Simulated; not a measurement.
# HfH2: a trial structure relaxed, part 2 of 2

The task: take a trial cell of HfH2 to zero force and stress.

DFT PBE, scalar-relativistic, plane waves, PAW. The steps go on from the part before.

## Step 4: Final relaxation

The end of the coarse run is made exact in the group found at a tolerance of 0.06 Å and reduced to its primitive cell.

The input, input.yaml:

```yaml
crystal:
  lattice:
    - [3.1861283601, 0.0, 0.0]
    - [-1.5930641801, 2.7592680996, 0.0]
    - [0.0, 0.0, 3.5865946735]
  atoms:
    - { symbol: Hf, position: [0.0, 0.0, 0.5] }
    - { symbol: H, position: [0.3333333333, 0.6666666667, 0.0] }
    - { symbol: H, position: [0.0, 0.0, 0.0] }
basis:
  ecutwfc: 420
kpoints:
  mp_grid: { grid: [18, 18, 14] }
hamiltonian:
  xc: pbe
scf:
  occupations: { method: gaussian, width: 0.1 }
output:
  forces: true
  stress: true
  eigenvalues: true
  write_density: true
  write_potential: true
  elf: true
  volumetric_format: npy
relax:
  adjacent_minimum: "off"
  f_tol: 0.01
  max_steps: 80
  cell: { stress_tol: 0.05 }
```

Command:

```sh
dft run input.yaml --threads 1 --pin off --max-ram 2560MiB --backend cpu --events-out ev --progress --plain --runs-dir out
```

Output (excerpt; [...] marks lines left out):

```text
Warning: RAYON_NUM_THREADS=1 ignored (pool sized by the plan → 1); use --threads N
[...]
Pseudopotentials: kind: paw
Pseudopotential: Hf, paw, valence charge 26, recommended cutoff 420 eV (normal), Hf.paw
Pseudopotential: H, paw, valence charge 1, recommended cutoff 420 eV (normal), H.paw
Functional definition: PBE
[...]
Crystal: 3 atoms, lattice volume = 31.531 Å³
Basis set: ecut = 420 eV, 575 PW (Γ), exchange–correlation on 48×48×48 points (8 copies of the dense FFT grid, shifted against one another)
Bands: 18, of which v1, the nominal top of the filled ones, is band 14 counted from 1 (13 counted from 0)
Symmetry: 12 space group operations
Space group: P-6m2 (ITA 187), of the structure as read, at distance tolerance 3.2e-5 Å
k-points: 296 of 4536 (time reversal used)
[...]
       -0.000055      -0.000000       0.000000
       -0.000000      -0.000055       0.000000
        0.000000       0.000000      -0.006735
  P = ⅓ Tr σ = -0.0023 GPa (-0.023 kbar)
--- Band table (eV; the first three rows and the last of 296) ---
  k-point 0: bands = ["-47.8541", "-16.5516", "-16.2048", "-16.2048", "2.1715", "2.1903", "2.1903", "2.2100", "2.2244", "2.2244", "2.2536", "4.5957", "10.4266", "15.6731", "15.6731", "18.0930", "18.8748", "18.8748"]
[...]
--- Relaxed structure (3 steps of the walk, 2 accepted, 1 SCFs on fresh bases) ---
  F+E_penalty+E_count = -15752.06402673 eV   max|allowed force component| = 7.363e-17 eV/Å   (the final SCF, on the basis selected at the relaxed cell)
  cell:  # Å, volume = 31.5034 Å³
    - [3.1849856321803323, 2.8857146872974942e-11, 0.0]
    - [-1.5924928161151573, 2.7582784681421795, 0.0]
    - [0.0, 0.0, 3.586011719076133]
  atoms:
    - { symbol: Hf, position: [1.5407439555097887e-33, -1.644774851272594e-17, 0.49999999999999994] }
    - { symbol: H, position: [0.3333333333333333, 0.6666666666666666, 0.0] }
    - { symbol: H, position: [0.0, -1.644774851272594e-17, 0.0] }
```

It took 60 s on 1 thread of Intel Xeon Platinum 8259CL at 2.50GHz (Skylake/Cascade Lake), shared host; peak memory 0.54 GiB.

Relaxation path:

```
step  energy from step 1 (eV/cell)  largest force component (eV/Å)  pressure (GPa)  volume (Å³)
   1                        0.0000                          0.0000           -0.08        31.53
   2                       -0.0001                          0.0000            0.11        31.46
   3                        0.0000                          0.0000            0.00        31.50
   4                        0.0000                          0.0000            0.00        31.50
```

Step 1 is the start. Step 4 repeats the geometry before it on a plane-wave basis chosen anew for that cell, so its energy need not be comparable with the rows above. Step 2 was tried and not accepted.

|  | before | after | change |
| --- | --- | --- | --- |
| a (Å) | 3.186 | 3.185 | 0.0 % |
| b (Å) | 3.186 | 3.185 | 0.0 % |
| c (Å) | 3.587 | 3.586 | 0.0 % |
| volume (Å³/atom) | 10.51 | 10.50 | -0.1 % |
| shortest distance (Å) | 1.793 | 1.793 | 0.0 % |
| space group (0.01 Å) | P-6m2 | P-6m2 | same |

The run keeps the 12 symmetry operations of the start, so it could not have lowered the symmetry.

Density in a lattice plane of the grid's cell (edges 3.18 and 3.59 Å, at 1.000 of the third edge), which holds Hf and H.

Ten even steps from ' ' (0.11 e/Å³) to '@' (35.53 e/Å³):
```
                                            
                                            
                                            
                                            
                                            
....                                      ..
--::::..                              ..::::
++++--::..                          ..::--++
%%##++--::..                      ..::--++##
@@%%**==::..                      ..::==**%%
%%##++--::..                      ..::--++##
++++--::..                          ..::--++
--::::..                              ..::::
....                                      ..
                                            
                                            
                                            
                                            
                                            
                                            
```
Columns run along the first of these edges and rows up along the second, over one cell in 22 and 20 even steps from the bottom left corner. Atoms in the plane (fractional): Hf at (0.00, 0.50), H at (1.00, 0.00).

ELF in the same plane.

Ten even steps from ' ' (0.08) to '@' (1.00):
```
@@@@@@@@%%++--::..::::::::::..::--++%%@@@@@@
@@@@%%%%**==::......::::::......::==**%%%%@@
++++++==--::..  ..............  ..::--==++++
--::::....        ..........        ....::::
==----::          ..........          ::----
****++==::..      ....::....      ..::==++**
%%%%##**++--..    ..::::::..    ..--++**##%%
%%%%%%##**==--......::::::......--==**##%%%%
##%%%%%%##**==::....::--::....::==**##%%%%%%
####%%%%##**==::....::--::....::==**##%%%%##
##%%%%%%##**==::....::--::....::==**##%%%%%%
%%%%%%##**==--......::::::......--==**##%%%%
%%%%##**++--..    ..::::::..    ..--++**##%%
****++==::..      ....::....      ..::==++**
==----::          ..........          ::----
--::::....        ..........        ....::::
++++++==--::..  ..............  ..::--==++++
@@@@%%%%**==::......::::::......::==**%%%%@@
@@@@@@@@%%++--::..::::::::::..::--++%%@@@@@@
@@@@@@@@%%**==::..::::::::::..::==**%%@@@@@@
```
Columns run along the first of these edges and rows up along the second, over one cell in 22 and 20 even steps from the bottom left corner. Atoms in the plane (fractional): Hf at (0.00, 0.50), H at (1.00, 0.00).

Both are smooth fields of the valence electrons: close to the nuclei they are not physical.

Outside the cores ELF peaks at 1.00 at H; 0.74 between the atoms, 1.7 Å from Hf.

## Step 5: Changing settings: hubbard.sites [{species: Hf, l: d, u_eff: 4.0}], hubbard.double_counting fll

The input, input.yaml:

```yaml
crystal:
  lattice:
    - [3.1849856322, 0.0, 0.0]
    - [-1.5924928161, 2.7582784681, 0.0]
    - [0.0, 0.0, 3.5860117191]
  atoms:
    - { symbol: Hf, position: [0.0, 0.0, 0.5] }
    - { symbol: H, position: [0.3333333333, 0.6666666667, 0.0] }
    - { symbol: H, position: [0.0, 0.0, 0.0] }
basis:
  ecutwfc: 420
kpoints:
  mp_grid: { grid: [18, 18, 14] }
hamiltonian:
  xc: pbe
  hubbard: { sites: [{ species: Hf, l: d, u_eff: 4.0 }], double_counting: fll }
scf:
  occupations: { method: gaussian, width: 0.1 }
output:
  forces: true
  eigenvalues: true
  stress: true
```

Command:

```sh
dft run input.yaml --threads 1 --pin off --max-ram 2560MiB --backend cpu --events-out ev --progress --plain --runs-dir out
```

Output:

```text
Warning: RAYON_NUM_THREADS=1 ignored (pool sized by the plan → 1); use --threads N
Hf: projections on atomic orbitals take those of the free atom [Kr 4d10] 4f14 5s2 5p6 5d2 6s2, of charge +0.00 (hamiltonian.pseudopotentials.projection_atoms); the dataset's partial waves leave at most 4.9e-5 of an orbital's norm unspanned inside its sphere
H: projections on atomic orbitals take those of the free atom 1s1, of charge +0.00 (hamiltonian.pseudopotentials.projection_atoms); the dataset's partial waves leave at most 1.2e-11 of an orbital's norm unspanned inside its sphere
[... 9 set-up lines as earlier in the session ...]
Crystal: 3 atoms, lattice volume = 31.503 Å³
Basis set: ecut = 420 eV, 575 PW (Γ), exchange–correlation on 48×48×48 points (8 copies of the dense FFT grid, shifted against one another)
Bands: 18, of which v1, the nominal top of the filled ones, is band 14 counted from 1 (13 counted from 0)
[... 2 set-up lines as earlier in the session ...]
k-points: 296 of 4536 (time reversal used)
[... 5 set-up lines as earlier in the session ...]
Initial density: superposition of atomic densities (chi_scale 0.1, normalization cell, long waves of neutral atoms under a Hubbard term (reshape's long-wave potential 0.00 eV rms, cloud 2.06 Å wide))
[... 2 set-up lines as earlier in the session ...]
SCF iter   1: F=—  HF=-15748.802584 eV  |F-HF|=—  |Δ(HF+E_count)|=         —  Δρ=9.89e-2  dr2=3.23e0  ethr=3.10e-3  ⟨swp⟩=3.9  Hψ=21422  notcnv=0
preconditioner: auto → none  [metal: Δε(μ)=0.022 eV  Ē_g=17.281 eV  σ=0.100 eV  W_gap=0.12  n_scr=8 (ndim 8)  ℏωp=33.7 eV  f_vac=0.000  D(μ)=0.65/eV (n_scr^D=2)  sad-step TF]
SCF iter   2: F=—  HF=-15748.215809 eV  |F-HF|=—  |Δ(HF+E_count)|=   5.87e-1  Δρ=4.93e-2  dr2=8.14e-1  ethr=3.10e-3  ⟨swp⟩=2.0  Hψ=11756  notcnv=0  defer=13
SCF iter   3: F=—  HF=-15748.214974 eV  |F-HF|=—  |Δ(HF+E_count)|=   8.35e-4  Δρ=1.31e-2  dr2=3.91e-2  ethr=2.91e-3  ⟨swp⟩=2.1  Hψ=10300  notcnv=0  defer=22
SCF iter   4: F=—  HF=-15748.133188 eV  |F-HF|=—  |Δ(HF+E_count)|=   8.18e-2  Δρ=6.47e-3  dr2=6.61e-3  ethr=1.40e-4  ⟨swp⟩=2.2  Hψ=12749  notcnv=0  defer=31
SCF iter   5: F=—  HF=-15748.147546 eV  |F-HF|=—  |Δ(HF+E_count)|=   1.44e-2  Δρ=2.32e-3  dr2=1.78e-3  ethr=2.36e-5  ⟨swp⟩=2.0  Hψ=8974  notcnv=0  defer=28
SCF iter   6: F=—  HF=-15748.146682 eV  |F-HF|=—  |Δ(HF+E_count)|=   8.63e-4  Δρ=7.15e-4  dr2=1.78e-4  ethr=6.37e-6  ⟨swp⟩=2.0  Hψ=9442  notcnv=0  defer=29
SCF iter   7: F=—  HF=-15748.146659 eV  |F-HF|=—  |Δ(HF+E_count)|=   2.36e-5  Δρ=1.03e-4  dr2=3.75e-6  ethr=6.35e-7  ⟨swp⟩=2.4  Hψ=7370  notcnv=0  defer=29
SCF iter   8: F=—  HF=-15748.146667 eV  |F-HF|=—  |Δ(HF+E_count)|=   8.27e-6  Δρ=4.13e-5  dr2=4.72e-7  ethr=1.34e-8  ⟨swp⟩=2.2  Hψ=8729  notcnv=0  defer=29
SCF iter   9: F=-15748.146667 eV  HF=-15748.146667 eV  |F-HF|=5.72e-9  |Δ(HF+E_count)|=   2.09e-9  Δρ=8.15e-6  dr2=1.43e-8  ethr=3.57e-10  ⟨swp⟩=6.2  Hψ=26560  notcnv=0
SCF 1 converged in 9 iterations: F = -15748.146667 eV  dr2 = 1.43e-8
SCF converged after 9 iterations
Free energy (F): -15748.146667 eV
Harris-Foulkes:  -15748.146667 eV  (|F-HF|=5.72e-9)
Internal energy: -15748.141444 eV  (E = F + TS)
E sigma→0 (E₀):  -15748.144056 eV
Entropy (-TS):   -0.005223 eV (-1.741 meV/atom)
Fermi energy:    15.110048 eV
--- Per-component energies (eV) ---
  E_band       = -101.238754
  E_kinetic    = 450.125816
  E_local      = -5958.090233  (includes V_loc(G=0)·N_el)
  E_nonlocal   = -1241.221307
  E_hartree    = 2756.884061
  E_xc         = -317.724653
  E_vxc        = -288.997974  (∫ρ·V_xc dr)
  E_hubbard    = 3.782955  (on-site DFT+U / exact-exchange correction)
  E_vhub       = 1.765695  (the Hubbard potential's part of the band-sum identity)
  E_paw        = -6928.543125  (= ΣΔE_a)
  E_vpaw       = 1421.424255  (= ΣTr[D̂ρ^β])
  E_aug_tail   = -0.002385  (compensation charges beyond the density's cutoff)
  E_ewald      = -4513.352572
  E_smearing   = -0.005223  (= −TS)
  E_closure    = -0.000000  (closes the sum)
  Σ components = -15748.146667   (vs F -15748.146667, Δ=0.00e0)
--- Forces (eV/Å), atoms counted from 1 ---
  atom   1  Hf     0.00000000    -0.00000000    -0.00000000
  atom   2  H      0.00000000    -0.00000000    -0.00000000
  atom   3  H      0.00000000     0.00000000     0.00000000
  max |Σ_I F_I| component: 2.66e-16 eV/Å
--- Stress (GPa, compression-positive) ---
        5.443755       0.000000      -0.000000
        0.000000       5.443755       0.000000
       -0.000000      -0.000000       5.280029
  P = ⅓ Tr σ = 5.3892 GPa (53.892 kbar)
--- Band table (eV; the first three rows and the last of 296) ---
  k-point 0: bands = ["-48.0349", "-16.7609", "-16.3463", "-16.3463", "2.0138", "2.0138", "2.0240", "2.0276", "2.0422", "2.0422", "2.1047", "4.6532", "10.4966", "16.2005", "16.2005", "18.2766", "20.2060", "20.2060"]
  k-point 1: bands = ["-48.0345", "-16.7724", "-16.3458", "-16.3458", "2.0136", "2.0136", "2.0236", "2.0247", "2.0427", "2.0427", "2.1047", "4.7499", "10.5292", "16.2131", "16.2131", "17.8953", "20.1236", "20.1236"]
  k-point 2: bands = ["-48.0333", "-16.8047", "-16.3446", "-16.3446", "2.0132", "2.0132", "2.0154", "2.0244", "2.0441", "2.0441", "2.1047", "5.0320", "10.6086", "16.2490", "16.2490", "17.1662", "19.9075", "19.9075"]
  k-point 295: bands = ["-47.9887", "-16.8840", "-16.7219", "-16.7184", "1.9973", "2.0167", "2.0210", "2.0312", "2.0313", "2.0402", "2.0845", "10.5715", "11.9842", "14.6463", "14.9860", "15.3521", "18.3002", "20.8192"]
Occupation matrices written to <dir>
```

Run time: 24 s. Hardware: 1 thread of Intel Xeon Platinum 8259CL at 2.50GHz (Skylake/Cascade Lake), shared host; peak memory 0.55 GiB.

| run | ending | energy change | pressure (GPa) | gap (eV) | force (eV/Å) | cycles | time |
| --- | --- | --- | --- | --- | --- | --- | --- |
| step 4 | converged | 0 | 0.0 | 0.00 | 0.00 | - | 60 s |
| variant | converged | +1.31 eV/atom (U changed: no physical gain or loss) | 5.4 | 0.00 | 0.00 | 9 | 24 s |

Changing the Hubbard U moves the energy by +1.31 eV/atom, and the pressure goes from 0.0 to 5.4 GPa. The U term adds an energy of its own, so the shift says nothing about which run is better.

## Step 6: Summary of results

What follows sums up all 2 parts. Changes of volume or cell count from the first structure of part 1.

| quantity | value |
| --- | --- |
| symmetry at the end (tolerance 0.05 Å) | space group P-6m2 (No. 187) |
| conventional cell | a = 3.185 Å, b = 3.185 Å, c = 3.586 Å, α = 90.00°, β = 90.00°, γ = 120.00° |
| volume | 10.50 Å³/atom |
| energy over the elements (uncorrected; H, N, O, F and Cl as molecules) | +0.35 eV/atom |
| gap on the mesh | none (metal) |

In words: The space group P-6m2 (No. 187) is kept, and the volume per atom shrinks by 8.0 % from the first guess. With a positive formation energy it can't be a ground state. No finished test with a distortion of lower symmetry is shown, so the end may be a saddle point. The runs treat Hf without spin-orbit coupling.
